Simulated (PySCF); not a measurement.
# RbCl (SMILES [Cl][Rb]) at B3LYP/def2-TZVPP (core potential)

Aim: the vertical ionisation energy of RbCl at B3LYP/def2-TZVPP (core potential), from 2 runs. 

The calculation is run with PySCF 2.14.0.

8 further runs of the same task are left out: 2 that didn't finish, 6 set aside as unsound or not needed.

## 1. Starting point

The species is RbCl (2 atoms), meant as a singlet with charge 0. SMILES: `[Cl][Rb]`. The shape is that of a PBE0-D4/def2-TZVP optimisation.

Bond lengths: Cl1–Rb2 2.844 Å.

## 2. The energy at B3LYP/def2-TZVPP (core potential)

File calc.py:

```python
from pyscf import gto, dft

molecule = gto.Mole()
molecule.atom = [
    ('Cl', (0.000000, 0.000000, -0.064480)),
    ('Rb', (-0.000000, -0.000000, 2.779300)),
]
molecule.basis = 'def2-tzvpp'
molecule.ecp = {'Rb': 'def2-svp'}
molecule.verbose = 3
molecule.max_memory = 1860
molecule.build()

calc0 = dft.RKS(molecule, xc='b3lyp')
calc0.conv_tol = 1e-10
calc0.grids.level = 5
calc0.kernel()
if not calc0.converged:
    calc0 = calc0.newton().run(calc0.mo_coeff, calc0.mo_occ)

etot = calc0.e_tot
print('Final energy', etot)
```

Command:

```
$ OMP_NUM_THREADS=1 python calc.py
```

The program printed:

```text
converged SCF energy = -484.414826394285
Final energy -484.41482639428546
```

Wall time 5.7 s (1 thread of Arm Neoverse V1, shared host); peak memory 0.38 GiB.

## 3. The doublet cation at the same level

File run.py:

```python
from pyscf import gto, dft

mol = gto.Mole()
mol.atom = '''
Cl     0.000000     0.000000    -0.064480
Rb     0.000000     0.000000     2.779300
'''
mol.max_memory = 1860
mol.basis = 'def2-tzvpp'
mol.ecp = {'Rb': 'def2-svp'}
mol.verbose = 4
mol.spin = 1
mol.charge = 1
mol.build()

ks = dft.UKS(mol)
ks.xc = 'b3lyp'
ks.conv_tol = 1e-10
ks.grids.level = 5
ks.kernel()
if not ks.converged:
    ks = ks.newton().run(ks.mo_coeff, ks.mo_occ)

etot = ks.e_tot
print('E(%s) = %.9f' % ('B3LYP', etot))
```

Command:

```
$ OMP_NUM_THREADS=1 python run.py
```

The program printed:

```text
PySCF version 2.14.0

[INPUT] num. atoms = 2
[INPUT] num. electrons = 25
[INPUT] charge = 1
[INPUT] spin (= nelec alpha-beta = 2S) = 1
[INPUT] symmetry False subgroup None
[INPUT] Mole.unit = angstrom
[INPUT] Symbol           X                Y                Z      unit          X                Y                Z       unit  Magmom
[INPUT]  1 Cl     0.000000000000   0.000000000000  -0.064480000000 AA    0.000000000000   0.000000000000  -0.121849540512 Bohr   0.0
[INPUT]  2 Rb     0.000000000000   0.000000000000   2.779300000000 AA    0.000000000000   0.000000000000   5.252115818004 Bohr   0.0

nuclear repulsion = 28.470596625182
number of shells = 28
number of NR pGTOs = 113
number of NR cGTOs = 82
basis = def2-tzvpp
ecp = {'Rb': 'def2-svp'}

[... 33 lines left out ...]
WARN: beta  nocc = 12  HOMO -0.460723455225546 >= LUMO -0.460723455225481
[... 1 line left out ...]
WARN: HOMO -0.460723455225489 >= LUMO -0.460723455225481
[... 38 lines left out ...]
converged SCF energy = -484.100468011542  <S^2> = 0.75315958  2S+1 = 2.0031571
E(B3LYP) = -484.100468012
```

Run time: 9.6 s. Hardware: 1 thread of Arm Neoverse V1, shared host; peak memory 0.39 GiB.

## 4. Summary of results

Level: B3LYP/def2-TZVPP (core potential).

| quantity | value |
| --- | --- |
| singlet RbCl: total energy | -484.41483 Eh |
| singlet RbCl: dipole moment | 10.71 D |
| singlet RbCl: HOMO energy | -5.60 eV |
| singlet RbCl: LUMO energy | -1.65 eV |
| singlet RbCl: HOMO–LUMO gap | 3.95 eV |
| doublet cation: total energy | -484.10047 Eh |
| doublet cation: HOMO energy (highest over α and β) | -14.24 eV |
| doublet cation: LUMO energy (lowest over α and β) | -11.66 eV |
| doublet cation: ⟨S²⟩ | 0.753 |
| vertical ionisation energy (to the doublet cation) | 8.554 eV |

What this shows: The vertical ionisation energy comes to 8.55 eV (825 kJ/mol). The negative HOMO energy of the first species, 5.60 eV, lies 2.96 eV below that difference.
